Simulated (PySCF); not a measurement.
# Trimethylamine Trifluoroborane (C₃H₉BF₃N): spin-spin couplings at several levels of theory, part 3 of 3

PySCF 2.14.0. Atoms count from 0. Earlier steps stand in the parts before.

## 5. J couplings: B3LYP/6-31G*

What the job is given:

```
{"job": {"kind": "j", "xc": "B3LYP", "basis": "6-31G*"}, "charge": 0, "multiplicity": 1}
C     -0.163064     1.598150    -0.018406
N      0.043274     0.140402    -0.009165
C      1.364747    -0.191007     0.549380
C     -0.096815    -0.409389    -1.367777
B     -1.131015    -0.554962     0.963845
F     -2.323944    -0.192454     0.391379
F     -0.927506    -0.009535     2.206225
F     -0.882706    -1.903068     0.906705
H     -1.167610     1.807527    -0.404329
H      0.595495     2.088242    -0.647999
H     -0.096862     1.968506     1.011370
H      1.464097    -1.282048     0.591045
H      1.424457     0.207346     1.569018
H      2.163166     0.239964    -0.074142
H      0.657890     0.029508    -2.038372
H     -1.105516    -0.184831    -1.733899
H      0.026335    -1.497715    -1.319975
```

Method: B3LYP/6-31G* indirect spin-spin coupling, non-relativistic, gas phase.

Standard output:

```text
coarse grid: 14248 points
cycle   1  E = -498.9546714015  dE =  7.108e-01  |g| = 9.259e-01  |ddm| = 3.539e+00
cycle   2  E = -498.8351820125  dE =  1.195e-01  |g| = 1.304e+00  |ddm| = 1.493e+00
cycle   3  E = -499.0949211934  dE = -2.597e-01  |g| = 8.712e-02  |ddm| = 8.423e-01
cycle   4  E = -499.0964463240  dE = -1.525e-03  |g| = 3.583e-02  |ddm| = 1.118e-01
cycle   5  E = -499.0967128247  dE = -2.665e-04  |g| = 9.938e-03  |ddm| = 3.437e-02
cycle   6  E = -499.0967330931  dE = -2.027e-05  |g| = 1.917e-03  |ddm| = 8.196e-03
cycle   7  E = -499.0967338308  dE = -7.377e-07  |g| = 4.649e-04  |ddm| = 1.629e-03
final grid: 138984 points
cycle   8  E = -499.0624449947  dE = -5.972e-05  |g| = 7.701e-03  |ddm| = 2.471e-02
cycle   9  E = -499.0624412204  dE =  3.774e-06  |g| = 8.958e-03  |ddm| = 1.245e-02
cycle  10  E = -499.0624587341  dE = -1.751e-05  |g| = 5.273e-04  |ddm| = 6.384e-03
cycle  11  E = -499.0624587707  dE = -3.657e-08  |g| = 2.996e-04  |ddm| = 6.059e-04
cycle  12  E = -499.0624587886  dE = -1.789e-08  |g| = 4.949e-05  |ddm| = 2.734e-04
cycle  13  E = -499.0624587891  dE = -5.225e-10  |g| = 1.477e-05  |ddm| = 5.374e-05
converged SCF energy = -499.0624587891

Indirect spin-spin couplings (Hz)
  i      j    bonds     total        FC       PSO       DSO        SD
  0 C    1 N    1    -10.498    -9.791     0.053    -0.127    -0.633
  0 C    2 C    2     -0.896    -0.730    -0.182     0.017         -
  0 C    3 C    2     -0.898    -0.733    -0.182     0.017         -
  0 C    4 B    2     -1.838    -1.870    -0.070     0.127    -0.024
  0 C    5 F    3      4.038     4.487    -0.446     0.145    -0.148
  0 C    6 F    3      3.711     4.126    -0.406     0.138    -0.147
  0 C    7 F    3      0.327    -0.209     0.633    -0.303     0.206
  0 C    8 H    1    157.071   155.900     0.215     0.956         -
  0 C    9 H    1    148.627   147.314     0.406     0.907         -
  0 C   10 H    1    157.057   155.885     0.216     0.956         -
  0 C   11 H    3      7.790     7.985     0.277    -0.471         -
  0 C   12 H    3      1.666     1.641    -0.099     0.123         -
  0 C   13 H    3      2.032     2.029    -0.055     0.058         -
  0 C   14 H    3      2.134     2.128    -0.059     0.065         -
  0 C   15 H    3      1.584     1.562    -0.095     0.117         -
  0 C   16 H    3      7.805     8.000     0.277    -0.472         -
  1 N    2 C    1    -10.490    -9.783     0.053    -0.127    -0.633
  1 N    3 C    1    -10.484    -9.778     0.053    -0.127    -0.633
  1 N    4 B    1    -15.877   -15.564     0.227    -0.223    -0.316
  1 N    5 F    2    -15.154   -15.582     1.028    -0.131    -0.470
  1 N    6 F    2    -15.239   -15.668     1.033    -0.131    -0.473
  1 N    7 F    2    -15.165   -15.596     1.029    -0.131    -0.467
  1 N    8 H    2     -0.299    -0.182    -0.050    -0.071     0.006
  1 N    9 H    2      0.665     0.744    -0.052    -0.031     0.005
  1 N   10 H    2     -0.315    -0.200    -0.049    -0.071     0.006
  1 N   11 H    2     -0.321    -0.207    -0.048    -0.072     0.006
  1 N   12 H    2     -0.287    -0.170    -0.051    -0.071     0.005
  1 N   13 H    2      0.663     0.742    -0.052    -0.031     0.005
  1 N   14 H    2      0.661     0.740    -0.052    -0.031     0.004
  1 N   15 H    2     -0.312    -0.198    -0.049    -0.072     0.006
  1 N   16 H    2     -0.291    -0.175    -0.050    -0.071     0.006
  2 C    3 C    2     -0.898    -0.733    -0.182     0.017         -
  2 C    4 B    2     -1.844    -1.877    -0.070     0.127    -0.024
  2 C    5 F    3      0.322    -0.212     0.634    -0.303     0.204
  2 C    6 F    3      4.012     4.461    -0.448     0.146    -0.147
  2 C    7 F    3      3.839     4.261    -0.411     0.139    -0.150
  2 C    8 H    3      7.791     7.986     0.277    -0.471         -
  2 C    9 H    3      2.119     2.113    -0.059     0.065         -
  2 C   10 H    3      1.589     1.567    -0.095     0.117         -
  2 C   11 H    1    157.140   155.969     0.214     0.957         -
  2 C   12 H    1    157.057   155.886     0.215     0.956         -
  2 C   13 H    1    148.604   147.291     0.406     0.907         -
  2 C   14 H    3      2.078     2.074    -0.056     0.061         -
  2 C   15 H    3      7.788     7.982     0.277    -0.471         -
  2 C   16 H    3      1.619     1.596    -0.097     0.121         -
  3 C    4 B    2     -1.854    -1.886    -0.070     0.127    -0.024
  3 C    5 F    3      3.832     4.255    -0.414     0.139    -0.149
  3 C    6 F    3      0.329    -0.204     0.634    -0.303     0.202
  3 C    7 F    3      4.151     4.608    -0.454     0.146    -0.149
  3 C    8 H    3      1.618     1.595    -0.098     0.121         -
  3 C    9 H    3      2.086     2.082    -0.057     0.062         -
  3 C   10 H    3      7.777     7.972     0.277    -0.471         -
  3 C   11 H    3      1.537     1.517    -0.094     0.114         -
  3 C   12 H    3      7.778     7.973     0.277    -0.472         -
  3 C   13 H    3      2.176     2.168    -0.060     0.067         -
  3 C   14 H    1    148.620   147.307     0.406     0.907         -
  3 C   15 H    1    157.099   155.928     0.214     0.957         -
  3 C   16 H    1    157.108   155.937     0.213     0.957         -
  4 B    5 F    1      0.594    19.968   -21.576     1.783     0.419
  4 B    6 F    1      0.496    19.865   -21.569     1.782     0.417
  4 B    7 F    1      0.743    20.112   -21.572     1.783     0.420
  4 B    8 H    3      0.945     0.861    -0.314     0.408    -0.010
  4 B    9 H    3      2.752     2.876     0.217    -0.341     0.001
  4 B   10 H    3      0.963     0.877    -0.318     0.415    -0.010
  4 B   11 H    3      0.988     0.899    -0.322     0.421    -0.010
  4 B   12 H    3      0.919     0.837    -0.310     0.402    -0.010
  4 B   13 H    3      2.744     2.868     0.217    -0.341     0.001
  4 B   14 H    3      2.738     2.862     0.217    -0.341     0.000
  4 B   15 H    3      0.973     0.886    -0.320     0.418    -0.010
  4 B   16 H    3      0.943     0.859    -0.314     0.408    -0.010
  5 F    6 F    2     40.411    93.760   -60.466     0.029     7.088
  5 F    7 F    2     41.644    95.331   -60.891     0.033     7.171
  5 F    8 H    4      1.586     1.305    -1.207     1.788    -0.301
  5 F    9 H    4     -0.213     0.258     0.671    -1.119    -0.023
  5 F   10 H    4     -0.591    -0.416     0.005    -0.068    -0.112
  5 F   11 H    4     -0.890     0.007     0.316    -1.135    -0.079
  5 F   12 H    4     -0.892    -0.013     0.325    -1.126    -0.079
  5 F   13 H    4      2.524     3.180     0.686    -1.422     0.080
  5 F   14 H    4     -0.314     0.157     0.668    -1.115    -0.024
  5 F   15 H    4      1.438     1.147    -1.191     1.781    -0.299
  5 F   16 H    4     -0.574    -0.389     0.045    -0.115    -0.115
  6 F    7 F    2     41.074    94.397   -60.471     0.030     7.118
  6 F    8 H    4     -0.562    -0.380     0.048    -0.116    -0.114
  6 F    9 H    4     -0.336     0.136     0.668    -1.116    -0.025
  6 F   10 H    4      1.434     1.143    -1.182     1.769    -0.296
  6 F   11 H    4     -0.586    -0.417    -0.009    -0.050    -0.110
  6 F   12 H    4      1.646     1.370    -1.206     1.779    -0.297
  6 F   13 H    4     -0.178     0.293     0.676    -1.125    -0.022
  6 F   14 H    4      2.534     3.188     0.688    -1.422     0.081
  6 F   15 H    4     -0.895    -0.000     0.320    -1.136    -0.079
  6 F   16 H    4     -0.893    -0.008     0.320    -1.126    -0.079
  7 F    8 H    4     -0.887    -0.004     0.320    -1.125    -0.079
  7 F    9 H    4      2.531     3.187     0.685    -1.421     0.080
  7 F   10 H    4     -0.892     0.000     0.322    -1.136    -0.078
  7 F   11 H    4      1.396     1.101    -1.190     1.786    -0.300
  7 F   12 H    4     -0.573    -0.384     0.059    -0.131    -0.117
  7 F   13 H    4     -0.332     0.139     0.664    -1.110    -0.025
  7 F   14 H    4     -0.180     0.290     0.673    -1.121    -0.022
  7 F   15 H    4     -0.598    -0.423    -0.001    -0.062    -0.112
  7 F   16 H    4      1.587     1.308    -1.215     1.796    -0.301
  8 H    9 H    2    -12.996   -11.990     0.968    -1.974         -
  8 H   10 H    2    -16.369   -15.457     0.739    -1.651         -
  8 H   11 H    4      2.726     3.440     1.234    -1.948         -
  8 H   12 H    4     -0.315     0.311     0.863    -1.488         -
  8 H   13 H    4     -0.807    -0.156     0.911    -1.562         -
  8 H   14 H    4     -0.198     0.081     0.073    -0.351         -
  8 H   15 H    4      0.455    -0.207    -1.438     2.100         -
  8 H   16 H    4     -0.332     0.294     0.864    -1.490         -
  9 H   10 H    2    -12.978   -11.971     0.969    -1.976         -
  9 H   11 H    4     -0.793    -0.140     0.917    -1.570         -
  9 H   12 H    4     -0.191     0.084     0.066    -0.341         -
  9 H   13 H    4      0.336    -0.133    -1.086     1.555         -
  9 H   14 H    4      0.336    -0.140    -1.094     1.570         -
  9 H   15 H    4     -0.217     0.072     0.093    -0.382         -
  9 H   16 H    4     -0.795    -0.144     0.910    -1.560         -
 10 H   11 H    4     -0.340     0.282     0.857    -1.479         -
 10 H   12 H    4      0.457    -0.208    -1.442     2.108         -
 10 H   13 H    4     -0.224     0.069     0.102    -0.395         -
 10 H   14 H    4     -0.787    -0.135     0.914    -1.566         -
 10 H   15 H    4     -0.341     0.283     0.861    -1.485         -
 10 H   16 H    4      2.740     3.455     1.234    -1.949         -
 11 H   12 H    2    -16.386   -15.475     0.737    -1.649         -
 11 H   13 H    2    -12.976   -11.970     0.968    -1.974         -
 11 H   14 H    4     -0.226     0.068     0.103    -0.396         -
 11 H   15 H    4     -0.363     0.261     0.861    -1.485         -
 11 H   16 H    4      0.450    -0.206    -1.430     2.086         -
 12 H   13 H    2    -12.995   -11.989     0.968    -1.975         -
 12 H   14 H    4     -0.798    -0.149     0.907    -1.556         -
 12 H   15 H    4      2.727     3.441     1.234    -1.949         -
 12 H   16 H    4     -0.335     0.293     0.868    -1.495         -
 13 H   14 H    4      0.332    -0.146    -1.097     1.575         -
 13 H   15 H    4     -0.782    -0.130     0.914    -1.566         -
 13 H   16 H    4     -0.188     0.085     0.064    -0.338         -
 14 H   15 H    2    -12.953   -11.946     0.969    -1.976         -
 14 H   16 H    2    -12.975   -11.968     0.968    -1.974         -
 15 H   16 H    2    -16.393   -15.482     0.735    -1.646         -
```

Run time: 34 s. Hardware: 1 thread, shared host.

This basis has no tight s functions, so the Fermi-contact terms are rough.

Key values: J(C0,H8) 154.3 Hz, J(F5,F6) 41.0 Hz, J(N1,B4) -15.9 Hz (means over like pairs).

## 6. Comparing the runs: spin-spin couplings

Couplings (Hz), each a mean over the pairs like the one named, with basis size and wall time:

```csv
run,B4–F5,C0–H8,F5–F6,N1–F5,H8–H9,N1–B4,C0–H11,functions,time
B3LYP/pcJ-0,-126.8,126.3,-102.0,-12.7,-12.1,-9.1,4.1,131,34 s
B3LYP/def2-TZVP,-67.5,138.1,-19.1,-15.8,-10.6,-13.9,4.4,302,2.2 min
B3LYP/6-31G*,0.6,154.3,41.0,-15.2,-14.1,-15.9,3.8,130,34 s
```

## 7. What came out

This closing draws on all 3 parts.

| quantity | value |
| --- | --- |
| point group | C3v |
| rotational constants (main isotopes) | 2.49, 1.78, 1.78 GHz |
| largest coupling of the table (B3LYP/pcJ-0) | ¹J(B,F) B4–F5, -126.8 Hz |
| range of J(B4,F5), mean over like pairs | -126.8 to 0.6 Hz |

What this shows: Single values in the summary come from the first run of each kind that ended normally (B3LYP/pcJ-0), which need not be the best level. The optimisation took 4 steps and gained 0.037 eV; among the close pairs (by a distance rule), N1–B4 changed most, from 1.694 to 1.676 Å. In the run at B3LYP/pcJ-0, the largest coupling of the table is B4–F5 (mean over like pairs), -126.8 Hz, of which the Fermi-contact term gives -98.3 Hz. Couplings across rotatable bonds belong to this one conformer; where others are populated, the observed values are averages. Density functionals describe couplings to fluorine poorly, F–F couplings above all, so those rows are rough. The coupling B4–F5, as a mean over pairs of its kind, runs from -126.8 Hz (B3LYP/pcJ-0) to 0.6 Hz (B3LYP/6-31G*). Couplings from bases without tight functions are rough.
